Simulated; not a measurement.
**Rb2Pd: one candidate of a structure search**

Where does this trial cell of Rb2Pd go when cell and atoms are let free?

Computed with an electronic-structure code (DFT PBE, scalar-relativistic, plane waves, PAW, unless a step's input says otherwise).

## 1. Starting point

It takes space group Fd-3m (No. 227, cubic). Conventional cell: a = 9.335 Å, b = 9.335 Å, c = 9.335 Å, α = 90.00°, β = 90.00°, γ = 90.00°. Rb (site symmetry -3m) has 6 Rb at 3.30 Å as nearest neighbours. Pd (site symmetry -43m) has 12 Rb at 3.87 Å and 4 Pd at 4.04 Å as nearest neighbours.

Coordinates:

```
CELL_PARAMETERS angstrom
0.00000 4.66759 4.66759
4.66759 0.00000 4.66759
4.66759 4.66759 0.00000
ATOMIC_POSITIONS crystal
Rb 0.62500 0.62500 0.62500
Rb 0.12500 0.62500 0.62500
Rb 0.62500 0.62500 0.12500
Rb 0.62500 0.12500 0.62500
Pd 0.00000 0.00000 0.00000
Pd 0.25000 0.25000 0.25000
```

The cell is invented: species swapped into a database cell of TmCo2 (Fd-3m, No. 227), with Pd on the Tm sites and Rb on the Co sites. Lengths come from tabulated atomic sizes and are only a guess.

## 2. Probe: one point on a coarse mesh

input.yaml

```yaml
crystal:
  lattice:
    - [0.0, 4.66759494, 4.66759494]
    - [4.66759494, 0.0, 4.66759494]
    - [4.66759494, 4.66759494, 0.0]
  atoms:
    - { symbol: Rb, position: [0.625, 0.625, 0.625] }
    - { symbol: Rb, position: [0.125, 0.625, 0.625] }
    - { symbol: Rb, position: [0.625, 0.625, 0.125] }
    - { symbol: Rb, position: [0.625, 0.125, 0.625] }
    - { symbol: Pd, position: [0.0, 0.0, 0.0] }
    - { symbol: Pd, position: [0.25, 0.25, 0.25] }
basis:
  ecutwfc: 420
kpoints:
  mp_grid: { grid: [4, 4, 4] }
hamiltonian:
  xc: pbe
scf:
  occupations: { method: gaussian, width: 0.1 }
  lower_state_search: "off"
output:
  forces: true
  stress: true
  eigenvalues: true
```

Run with:

```bash
dft run input.yaml --threads 1 --pin off --max-ram 2560MiB --backend cpu --events-out ev --progress --plain --runs-dir out
```

Standard output, cut to the lines that bear on the results:

```text
[...]
SCF converged after 7 iterations
Free energy (F): -27010.797294 eV
[...]
E sigma→0 (E₀):  -27010.791505 eV
Entropy (-TS):   -0.011579 eV (-1.930 meV/atom)
Fermi energy:    7.651514 eV
[...]
--- Forces (eV/Å), atoms counted from 1 ---
  atom   1  Rb     0.00000000     0.00000000    -0.00000000
  atom   2  Rb    -0.00000000     0.00000000    -0.00000000
  atom   3  Rb    -0.00000000    -0.00000000    -0.00000000
  atom   4  Rb     0.00000000     0.00000000    -0.00000000
  atom   5  Pd     0.00000000    -0.00000000    -0.00000000
  atom   6  Pd     0.00000000    -0.00000000     0.00000000
[...]
--- Stress (GPa, compression-positive) ---
        1.542859       0.000000       0.000000
        0.000000       1.542859       0.000000
        0.000000       0.000000       1.542859
  P = ⅓ Tr σ = 1.5429 GPa (15.429 kbar)
--- Band table (eV; the first three rows and the last of 8) ---
[...]
```

It took 2.8 s on 1 thread of Intel Xeon Platinum 8488C (Sapphire Rapids), shared host; peak memory 0.45 GiB.

From the probe: pressure 1.5 GPa, largest force 0.00 eV/Å, gap on this mesh 0.12 eV. The relaxation goes to the converged mesh at once.

## 3. Full relaxation

Edit input.yaml of step 2 so:

```diff
@@ -15,3 +15,3 @@
 kpoints:
-  mp_grid: { grid: [4, 4, 4] }
+  mp_grid: { grid: [8, 8, 8] }
 hamiltonian:
@@ -19,4 +19,3 @@
 scf:
-  occupations: { method: gaussian, width: 0.1 }
-  lower_state_search: "off"
+  occupations: { method: gaussian, width: 0.01 }
 output:
@@ -25 +24,6 @@
   eigenvalues: true
+relax:
+  adjacent_minimum: "off"
+  f_tol: 0.01
+  max_steps: 80
+  cell: { stress_tol: 0.05 }
```

Run with:

```bash
dft run input.yaml --threads 1 --pin off --max-ram 2560MiB --backend cpu --events-out ev --progress --plain --runs-dir out
```

Standard output:

```text
Warning: RAYON_NUM_THREADS=1 ignored (pool sized by the plan → 1); use --threads N
Engine: dft, x86_64-unknown-linux-gnu
Pseudopotentials: kind: paw
Pseudopotential: Rb, paw, valence charge 9, recommended cutoff 420 eV (normal), Rb.paw
Pseudopotential: Pd, paw, valence charge 18, recommended cutoff 420 eV (normal), Pd.paw
Functional definition: PBE
  parameter kappa = 0.804
  parameter beta = 0.06672455060314922
  exchange = pbe_x(kappa = kappa, mu = beta*pi^2/3)
  correlation = pbe_c(beta = beta)
Crystal: 6 atoms, lattice volume = 203.381 Å³
Basis set: ecut = 420 eV, 3943 PW (Γ), exchange–correlation on 90×90×90 points (8 copies of the dense FFT grid, shifted against one another)
Bands: 44, of which v1, the nominal top of the filled ones, is band 36 counted from 1 (35 counted from 0)
Symmetry: 48 space group operations
Space group: Fd-3m (ITA 227), of the structure as read, at distance tolerance 5.9e-5 Å
k-points: 29 of 512
Non-local potential: Rb, projectors of the file, l = 0: 3, l = 1: 2, l = 2: 2
Non-local potential: Pd, projectors of the file, l = 0: 2, l = 1: 2, l = 2: 2, l = 3: 1
PAW form: soft (Blöchl's): semilocal exchange-correlation on the pseudo side does not see the compensation charge
PAW one-centre angular grid: Rb, 110 points (default); XC on 64 Gauss nodes
PAW one-centre angular grid: Pd, 590 points (default); XC on 64 Gauss nodes
Initial density: superposition of atomic densities (neutral atoms: chi_scale 0, normalization atom), corrected by the library's trained network
Initial wavefunctions: pseudopotential atomic-orbital guess
Functional: x = pbe(κ = 0.804, μ = 0.2195149727645171), c = pbe(β = 0.06672455060314922)
SCF iter   1: F=—  HF=-27010.844685 eV  |F-HF|=—  |Δ(HF+E_count)|=         —  Δρ=6.35e-3  dr2=2.34e-1  ethr=1.77e-3  ⟨swp⟩=8.1  Hψ=5625  notcnv=0
preconditioner: auto → Resta (q_TF=auto, 2.295 Å⁻¹)  ε∞=4.8  [insulator: Δε(μ)=0.050 eV  Ē_g=9.216 eV  σ=0.010 eV  W_gap=1.00  n_scr=50 (ndim 8)  ℏωp=18.0 eV  f_vac=0.000  D(μ)=0.01/eV (n_scr^D=0)  ε∞_Penn≈4.8]
SCF iter   2: F=—  HF=-27010.823475 eV  |F-HF|=—  |Δ(HF+E_count)|=   2.12e-2  Δρ=1.83e-3  dr2=2.49e-2  ethr=3.25e-4  ⟨swp⟩=2.0  Hψ=1637  notcnv=0  defer=41
SCF iter   3: F=—  HF=-27010.819530 eV  |F-HF|=—  |Δ(HF+E_count)|=   3.95e-3  Δρ=8.68e-4  dr2=6.10e-3  ethr=3.45e-5  ⟨swp⟩=3.0  Hψ=1911  notcnv=0  defer=55
SCF iter   4: F=—  HF=-27010.818447 eV  |F-HF|=—  |Δ(HF+E_count)|=   1.08e-3  Δρ=2.36e-4  dr2=1.61e-4  ethr=8.47e-6  ⟨swp⟩=3.0  Hψ=2248  notcnv=0  defer=55
SCF iter   5: F=—  HF=-27010.818492 eV  |F-HF|=—  |Δ(HF+E_count)|=   4.49e-5  Δρ=6.70e-5  dr2=1.76e-5  ethr=2.24e-7  ⟨swp⟩=2.0  Hψ=1912  notcnv=0  defer=55
SCF iter   6: F=—  HF=-27010.818299 eV  |F-HF|=—  |Δ(HF+E_count)|=   1.93e-4  Δρ=9.46e-6  dr2=2.63e-7  ethr=2.44e-8  ⟨swp⟩=2.0  Hψ=1554  notcnv=0  defer=55
SCF iter   7: F=-27010.818299 eV  HF=-27010.818299 eV  |F-HF|=8.08e-10  |Δ(HF+E_count)|=   1.17e-7  Δρ=2.55e-6  dr2=1.47e-8  ethr=1.39e-10  ⟨swp⟩=11.0  Hψ=5884  notcnv=0
SCF 1 converged in 7 iterations: F = -27010.818299 eV  dr2 = 1.47e-8
relax step   1: F+E_penalty+E_count = -27010.81829922 eV  Δ(F+E_penalty+E_count) = +0.000e0 eV  max|allowed force component| = 4.240e-18 eV/Å  Δτ_max = 0.0000 Å  P = +1.538 GPa  Ω = 203.381 Å³  (7 SCF iters, dr2 threshold 1.00e-7 eV, accepted)
Crystal: 6 atoms, lattice volume = 212.023 Å³
Basis set: ecut = 420 eV, 4111 PW (Γ), exchange–correlation on 90×90×90 points (8 copies of the dense FFT grid, shifted against one another)
Initial density: handed on by an earlier stage of this run
Initial wavefunctions: those handed on with the density
iter 1 solved again at ethr=3.19e-4 eV; its pass at ethr=3.10e-3 eV (dr2=2.30e-1 eV) is discarded
SCF iter   1: F=—  HF=-27010.922041 eV  |F-HF|=—  |Δ(HF+E_count)|=         —  Δρ=7.10e-3  dr2=2.35e-1  ethr=3.19e-4  ⟨swp⟩=1.4  Hψ=5696  notcnv=0
preconditioner: auto → Resta (q_TF=auto, 2.279 Å⁻¹)  ε∞=4.7  [insulator: Δε(μ)=0.114 eV  Ē_g=9.176 eV  σ=0.010 eV  W_gap=1.00  n_scr=50 (ndim 8)  ℏωp=17.7 eV  f_vac=0.000  D(μ)=0.00/eV (n_scr^D=0)  ε∞_Penn≈4.7]
SCF iter   2: F=—  HF=-27010.889536 eV  |F-HF|=—  |Δ(HF+E_count)|=   3.25e-2  Δρ=1.77e-3  dr2=1.54e-2  ethr=3.19e-4  ⟨swp⟩=2.0  Hψ=1771  notcnv=0
SCF iter   3: F=—  HF=-27010.886540 eV  |F-HF|=—  |Δ(HF+E_count)|=   3.00e-3  Δρ=6.34e-4  dr2=1.78e-3  ethr=2.14e-5  ⟨swp⟩=3.2  Hψ=1985  notcnv=0  defer=8
SCF iter   4: F=—  HF=-27010.886170 eV  |F-HF|=—  |Δ(HF+E_count)|=   3.70e-4  Δρ=1.04e-4  dr2=2.06e-5  ethr=2.47e-6  ⟨swp⟩=2.4  Hψ=1790  notcnv=0  defer=10
SCF iter   5: F=—  HF=-27010.886011 eV  |F-HF|=—  |Δ(HF+E_count)|=   1.59e-4  Δρ=1.94e-5  dr2=1.65e-6  ethr=2.86e-8  ⟨swp⟩=2.0  Hψ=1984  notcnv=0  defer=10
SCF iter   6: F=-27010.886011 eV  HF=-27010.886011 eV  |F-HF|=3.85e-8  |Δ(HF+E_count)|=   4.87e-7  Δρ=3.97e-6  dr2=8.90e-8  ethr=8.33e-10  ⟨swp⟩=7.9  Hψ=5693  notcnv=0
SCF 2 converged in 6 iterations: F = -27010.886011 eV  dr2 = 8.90e-8
relax step   2: F+E_penalty+E_count = -27010.88601136 eV  Δ(F+E_penalty+E_count) = -6.771e-2 eV  max|allowed force component| = 4.144e-17 eV/Å  Δτ_max = 0.0000 Å  P = +1.011 GPa  Ω = 212.023 Å³  energy of the carried Pulay correction = -4.938e-4 eV  (6 SCF iters, dr2 threshold 6.00e-7 eV, accepted)
Crystal: 6 atoms, lattice volume = 230.836 Å³
Basis set: ecut = 420 eV, 4573 PW (Γ), exchange–correlation on 90×90×90 points (8 copies of the dense FFT grid, shifted against one another)
iter 1 solved again at ethr=1.32e-3 eV; its pass at ethr=3.10e-3 eV (dr2=9.49e-1 eV) is discarded
SCF iter   1: F=—  HF=-27011.105032 eV  |F-HF|=—  |Δ(HF+E_count)|=         —  Δρ=1.36e-2  dr2=9.70e-1  ethr=1.32e-3  ⟨swp⟩=1.2  Hψ=5819  notcnv=0
preconditioner: auto → Resta (q_TF=auto, 2.247 Å⁻¹)  ε∞=4.4  [insulator: Δε(μ)=0.131 eV  Ē_g=9.132 eV  σ=0.010 eV  W_gap=1.00  n_scr=58 (ndim 8)  ℏωp=16.9 eV  f_vac=0.000  D(μ)=0.00/eV (n_scr^D=0)  ε∞_Penn≈4.4]
SCF iter   2: F=—  HF=-27010.963439 eV  |F-HF|=—  |Δ(HF+E_count)|=   1.42e-1  Δρ=3.37e-3  dr2=4.63e-2  ethr=1.32e-3  ⟨swp⟩=2.0  Hψ=1793  notcnv=0
SCF iter   3: F=—  HF=-27010.953555 eV  |F-HF|=—  |Δ(HF+E_count)|=   9.88e-3  Δρ=1.30e-3  dr2=6.50e-3  ethr=6.43e-5  ⟨swp⟩=2.9  Hψ=2011  notcnv=0  defer=59
SCF iter   4: F=—  HF=-27010.952497 eV  |F-HF|=—  |Δ(HF+E_count)|=   1.06e-3  Δρ=2.82e-4  dr2=4.21e-4  ethr=9.03e-6  ⟨swp⟩=3.0  Hψ=1866  notcnv=0  defer=59
SCF iter   5: F=—  HF=-27010.952358 eV  |F-HF|=—  |Δ(HF+E_count)|=   1.38e-4  Δρ=1.24e-4  dr2=1.04e-4  ethr=5.84e-7  ⟨swp⟩=2.0  Hψ=1959  notcnv=0  defer=59
SCF iter   6: F=—  HF=-27010.952347 eV  |F-HF|=—  |Δ(HF+E_count)|=   1.11e-5  Δρ=2.27e-5  dr2=2.58e-6  ethr=1.44e-7  ⟨swp⟩=1.8  Hψ=1332  notcnv=0  defer=59
SCF iter   7: F=-27010.952348 eV  HF=-27010.952348 eV  |F-HF|=2.97e-8  |Δ(HF+E_count)|=   5.97e-7  Δρ=4.03e-6  dr2=7.98e-8  ethr=8.33e-10  ⟨swp⟩=10.5  Hψ=5968  notcnv=0
SCF 3 converged in 7 iterations: F = -27010.952348 eV  dr2 = 7.98e-8
relax step   3: F+E_penalty+E_count = -27010.95234787 eV  Δ(F+E_penalty+E_count) = -6.634e-2 eV  max|allowed force component| = 7.093e-17 eV/Å  Δτ_max = 0.0000 Å  P = +0.196 GPa  Ω = 230.836 Å³  energy of the carried Pulay correction = -1.501e-3 eV  (7 SCF iters, dr2 threshold 6.00e-7 eV, accepted)
Crystal: 6 atoms, lattice volume = 237.211 Å³
Basis set: ecut = 420 eV, 4645 PW (Γ), exchange–correlation on 90×90×90 points (8 copies of the dense FFT grid, shifted against one another)
iter 1 solved again at ethr=1.53e-4 eV; its pass at ethr=3.10e-3 eV (dr2=1.10e-1 eV) is discarded
SCF iter   1: F=—  HF=-27010.971870 eV  |F-HF|=—  |Δ(HF+E_count)|=         —  Δρ=4.62e-3  dr2=1.16e-1  ethr=1.53e-4  ⟨swp⟩=1.9  Hψ=5583  notcnv=0
preconditioner: auto → Resta (q_TF=auto, 2.237 Å⁻¹)  ε∞=4.4  [insulator: Δε(μ)=0.050 eV  Ē_g=8.994 eV  σ=0.010 eV  W_gap=1.00  n_scr=58 (ndim 8)  ℏωp=16.7 eV  f_vac=0.000  D(μ)=0.00/eV (n_scr^D=0)  ε∞_Penn≈4.4]
SCF iter   2: F=—  HF=-27010.957096 eV  |F-HF|=—  |Δ(HF+E_count)|=   1.48e-2  Δρ=1.12e-3  dr2=7.39e-3  ethr=1.53e-4  ⟨swp⟩=2.0  Hψ=1599  notcnv=0
SCF iter   3: F=—  HF=-27010.955866 eV  |F-HF|=—  |Δ(HF+E_count)|=   1.23e-3  Δρ=3.80e-4  dr2=5.74e-4  ethr=1.03e-5  ⟨swp⟩=2.8  Hψ=1835  notcnv=0
SCF iter   4: F=—  HF=-27010.955810 eV  |F-HF|=—  |Δ(HF+E_count)|=   5.66e-5  Δρ=1.20e-4  dr2=8.21e-5  ethr=7.97e-7  ⟨swp⟩=2.1  Hψ=1569  notcnv=0
SCF iter   5: F=—  HF=-27010.955628 eV  |F-HF|=—  |Δ(HF+E_count)|=   1.81e-4  Δρ=2.25e-5  dr2=1.50e-6  ethr=1.14e-7  ⟨swp⟩=2.7  Hψ=2095  notcnv=0
SCF iter   6: F=—  HF=-27010.955629 eV  |F-HF|=—  |Δ(HF+E_count)|=   6.15e-7  Δρ=6.21e-6  dr2=2.79e-7  ethr=1.33e-10  ⟨swp⟩=7.0  Hψ=5780  notcnv=0
SCF iter   7: F=-27010.955629 eV  HF=-27010.955629 eV  |F-HF|=2.28e-9  |Δ(HF+E_count)|=   5.80e-8  Δρ=1.06e-6  dr2=3.80e-9  ethr=1.33e-10  ⟨swp⟩=4.0  Hψ=4180  notcnv=0
SCF 4 converged in 7 iterations: F = -27010.955629 eV  dr2 = 3.80e-9
relax step   4: F+E_penalty+E_count = -27010.95562899 eV  Δ(F+E_penalty+E_count) = -3.281e-3 eV  max|allowed force component| = 3.778e-17 eV/Å  Δτ_max = 0.0000 Å  P = -0.010 GPa  Ω = 237.211 Å³  energy of the carried Pulay correction = -1.823e-3 eV  (7 SCF iters, dr2 threshold 9.60e-8 eV, accepted)
Basis set: ecut = 420 eV, 4645 PW (Γ), exchange–correlation on 96×96×96 points (8 copies of the dense FFT grid, shifted against one another)
Initial wavefunctions: pseudopotential atomic-orbital guess (no wavefunctions were taken with the density)
iter 1 solved again at ethr=7.11e-6 eV; its pass at ethr=3.10e-3 eV (dr2=5.12e-3 eV) is discarded
SCF iter   1: F=—  HF=-27010.955782 eV  |F-HF|=—  |Δ(HF+E_count)|=         —  Δρ=2.12e-4  dr2=4.21e-6  ethr=7.11e-6  ⟨swp⟩=3.6  Hψ=9184  notcnv=0
eigensolver tolerance schedule: the retry pair's looser diagonalisation over-reported the residual by 1213.15 of it (diagonalisation noise at an unbounded share of the residual, at the tolerance the schedule requests for it); recorded, not acted on — ethr = c·dr2/N_el stays at c = 1.0e-1
preconditioner: auto → Kerker (q_TF=auto, 2.237 Å⁻¹)  [metal: Δε(μ)=0.004 eV  Ē_g=8.950 eV  σ=0.010 eV  W_gap=0.22  n_scr=58 (ndim 8)  ℏωp=16.7 eV  f_vac=0.000  D(μ)=2.54/eV (n_scr^D=14)]
SCF iter   2: F=—  HF=-27010.956974 eV  |F-HF|=—  |Δ(HF+E_count)|=   1.19e-3  Δρ=1.07e-4  dr2=1.03e-6  ethr=5.85e-9  ⟨swp⟩=2.4  Hψ=2352  notcnv=0
SCF iter   3: F=—  HF=-27010.957410 eV  |F-HF|=—  |Δ(HF+E_count)|=   4.36e-4  Δρ=2.76e-5  dr2=8.62e-8  ethr=1.43e-9  ⟨swp⟩=2.1  Hψ=1672  notcnv=0
SCF iter   4: F=—  HF=-27010.957440 eV  |F-HF|=—  |Δ(HF+E_count)|=   2.94e-5  Δρ=8.35e-7  dr2=2.62e-9  ethr=1.20e-10  ⟨swp⟩=2.2  Hψ=1997  notcnv=0
SCF iter   5: F=—  HF=-27010.957440 eV  |F-HF|=—  |Δ(HF+E_count)|=   6.77e-9  Δρ=2.51e-7  dr2=3.44e-10  ethr=3.64e-12  ⟨swp⟩=2.0  Hψ=1517  notcnv=0
SCF iter   6: F=-27010.957440 eV  HF=-27010.957440 eV  |F-HF|=0.00e0  |Δ(HF+E_count)|=  1.06e-10  Δρ=6.91e-8  dr2=1.80e-11  ethr=1.00e-12  ⟨swp⟩=5.0  Hψ=4665  notcnv=0
SCF 5 converged in 6 iterations: F = -27010.957440 eV  dr2 = 1.80e-11
relax step   5: F+E_penalty+E_count = -27010.95743978 eV  Δ(F+E_penalty+E_count) = -1.811e-3 eV  max|allowed force component| = 3.123e-17 eV/Å  Δτ_max = 0.0000 Å  P = +0.005 GPa  Ω = 237.211 Å³  stress off target by 4.63e-3 GPa  SCF on the basis re-selected at this cell (its energy is not comparable with the rows above)  (6 SCF iters)
basis re-selected at this cell: Δ(F+E_penalty+E_count) = -1.811e-3 eV, ΔP = +0.015 GPa vs the last step (what re-selecting the basis moved, of the pressure what is left beyond the Pulay correction that the steps carried, after the strain that the cell walked since its last selection, with what the two solves' SCF thresholds leave and, on support functions, any second-order correction that the steps lacked; it is no measure of the basis error at this ecutwfc). The dense FFT grid was sized anew with the basis: this SCF ran on 48×48×48 points, the steps before it on 45×45×45, so part of this shift can come from that change (see relax.cell in the input reference). This SCF's stress stands 4.63e-3 GPa from its target on what of the cell is left free (relax.cell.stress_tol is 5.00e-2 GPa) and its largest allowed force component is 3.12e-17 eV/Å (relax.f_tol is 1.00e-2 eV/Å): within both
SCF converged after 6 iterations
Free energy (F): -27010.957440 eV
Harris-Foulkes:  -27010.957440 eV  (|F-HF|=0.00e0)
Internal energy: -27010.957313 eV  (E = F + TS)
E sigma→0 (E₀):  -27010.957376 eV
Entropy (-TS):   -0.000127 eV (-0.021 meV/atom)
Fermi energy:    6.260260 eV
--- Per-component energies (eV) ---
  E_band       = -1037.528649
  E_kinetic    = 1802.660075
  E_local      = -8744.340335  (includes V_loc(G=0)·N_el)
  E_nonlocal   = 1132.325190
  E_hartree    = 3275.485996
  E_xc         = -855.702902
  E_vxc        = -965.091372  (∫ρ·V_xc dr)
  E_paw        = -17976.882187  (= ΣΔE_a)
  E_vpaw       = -814.054758  (= ΣTr[D̂ρ^β])
  E_aug_tail   = 0.000419  (compensation charges beyond the density's cutoff)
  E_ewald      = -5644.503569
  E_smearing   = -0.000127  (= −TS)
  E_closure    = 0.000000  (closes the sum)
  Σ components = -27010.957440   (vs F -27010.957440, Δ=0.00e0)
--- Forces (eV/Å), atoms counted from 1 ---
  atom   1  Rb     0.00000000    -0.00000000    -0.00000000
  atom   2  Rb     0.00000000    -0.00000000    -0.00000000
  atom   3  Rb     0.00000000    -0.00000000    -0.00000000
  atom   4  Rb     0.00000000    -0.00000000    -0.00000000
  atom   5  Pd     0.00000000     0.00000000    -0.00000000
  atom   6  Pd    -0.00000000    -0.00000000    -0.00000000
  max |Σ_I F_I| component: 1.16e-17 eV/Å
--- Stress (GPa, compression-positive) ---
        0.004625       0.000000       0.000000
        0.000000       0.004625      -0.000000
        0.000000       0.000000       0.004625
  P = ⅓ Tr σ = 0.0046 GPa (0.046 kbar)
--- Band table (eV; the first three rows and the last of 29) ---
  k-point 0: bands = ["-76.3168", "-76.3168", "-42.0882", "-42.0882", "-42.0882", "-42.0878", "-42.0878", "-42.0878", "-23.1267", "-22.8769", "-22.8769", "-22.8769", "-8.5765", "-7.5313", "-7.5313", "-7.5313", "-7.1608", "-7.1608", "-6.5391", "-6.5391", "-6.5391", "-6.5105", "-6.5105", "-6.5105", "3.5627", "5.1489", "5.1489", "5.1489", "5.1994", "5.1994", "5.3736", "5.3736", "5.3736", "5.4257", "5.4257", "5.7027", "7.2009", "7.2009", "7.2009", "7.7522", "7.9965", "7.9965", "7.9965", "9.4611"]
  k-point 1: bands = ["-76.3168", "-76.3168", "-42.0882", "-42.0882", "-42.0882", "-42.0878", "-42.0878", "-42.0878", "-23.1199", "-22.8842", "-22.8769", "-22.8769", "-8.5368", "-7.5262", "-7.5124", "-7.5124", "-7.1521", "-7.1521", "-6.6059", "-6.5586", "-6.5586", "-6.5254", "-6.5254", "-6.5104", "3.6655", "5.1332", "5.1332", "5.1572", "5.2197", "5.2197", "5.3265", "5.3632", "5.3632", "5.4274", "5.4274", "5.8169", "6.8242", "7.2776", "7.2776", "7.8406", "8.0452", "8.0452", "8.3312", "9.4301"]
  k-point 2: bands = ["-76.3168", "-76.3168", "-42.0882", "-42.0882", "-42.0882", "-42.0878", "-42.0878", "-42.0878", "-23.1015", "-22.9041", "-22.8770", "-22.8770", "-8.4316", "-7.5065", "-7.4656", "-7.4656", "-7.1197", "-7.1197", "-6.7831", "-6.6497", "-6.6497", "-6.5297", "-6.5297", "-6.5102", "3.9566", "5.1227", "5.1227", "5.1430", "5.2368", "5.2368", "5.2541", "5.3500", "5.3500", "5.4236", "5.4236", "6.0600", "6.3778", "7.4903", "7.4903", "7.6674", "8.1600", "8.1600", "8.9145", "9.3503"]
  k-point 28: bands = ["-76.3168", "-76.3168", "-42.0882", "-42.0882", "-42.0880", "-42.0880", "-42.0877", "-42.0877", "-23.0043", "-23.0043", "-22.8773", "-22.8773", "-7.8753", "-7.8753", "-7.2484", "-7.2484", "-7.0568", "-7.0568", "-6.9682", "-6.9682", "-6.6687", "-6.6687", "-6.6612", "-6.6612", "5.0131", "5.0131", "5.0665", "5.0665", "5.2389", "5.2389", "5.2688", "5.2688", "5.4698", "5.4698", "5.6821", "5.6821", "6.6256", "6.6256", "8.1198", "8.1198", "8.4056", "8.4056", "9.2019", "9.2019"]
--- Relaxed structure (4 steps of the walk, 4 accepted, 1 SCFs on fresh bases) ---
  F+E_penalty+E_count = -27010.95743978 eV   max|allowed force component| = 3.123e-17 eV/Å   (the final SCF, on the basis selected at the relaxed cell)
  cell:  # Å, volume = 237.2110 Å³
    - [-1.2724497650860441e-33, 4.913243611400119, 4.913243611400119]
    - [4.913243611400119, -9.247303861301441e-34, 4.913243611400119]
    - [4.913243611400119, 4.913243611400119, -1.5286116098686772e-34]
  atoms:
    - { symbol: Rb, position: [0.6249999999999999, 0.6249999999999999, 0.6249999999999999] }
    - { symbol: Rb, position: [0.1250000000000001, 0.6249999999999999, 0.6249999999999999] }
    - { symbol: Rb, position: [0.6249999999999999, 0.6249999999999999, 0.1250000000000001] }
    - { symbol: Rb, position: [0.6249999999999999, 0.1250000000000001, 0.6249999999999999] }
    - { symbol: Pd, position: [3.0104579402005226e-35, 3.863809045795731e-34, -1.697568757594333e-34] }
    - { symbol: Pd, position: [0.25, 0.25, 0.25] }
```

Run time: 48 s. Hardware: 1 thread of Intel Xeon Platinum 8488C (Sapphire Rapids), shared host; peak memory 0.61 GiB.

The steps of the relaxation:

| step | E - E(step 1) (eV/cell) | largest force component (eV/Å) | pressure (GPa) | volume (Å³) |
| --- | --- | --- | --- | --- |
| 1 | 0.0000 | 0.0000 | 1.54 | 203.38 |
| 2 | -0.0677 | 0.0000 | 1.01 | 212.02 |
| 3 | -0.1340 | 0.0000 | 0.20 | 230.84 |
| 4 | -0.1373 | 0.0000 | -0.01 | 237.21 |
| 5 | -0.1391 | 0.0000 | 0.00 | 237.21 |

Step 1 is the start. Step 5 repeats the geometry before it on a plane-wave basis chosen anew for that cell, so its energy need not be comparable with the rows above.

Lengths and angles in the start's conventional setting:

|  | before | after | change |
| --- | --- | --- | --- |
| a (Å) | 9.335 | 9.826 | +5.3 % |
| b (Å) | 9.335 | 9.826 | +5.3 % |
| c (Å) | 9.335 | 9.826 | +5.3 % |
| volume (Å³/atom) | 33.90 | 39.54 | +16.6 % |
| shortest distance (Å) | 3.300 | 3.474 | +5.3 % |
| space group (0.01 Å) | Fd-3m | Fd-3m | same |

The run keeps the 48 symmetry operations of the start, so it could not have lowered the symmetry.

(Continued in part 2 of 2.)
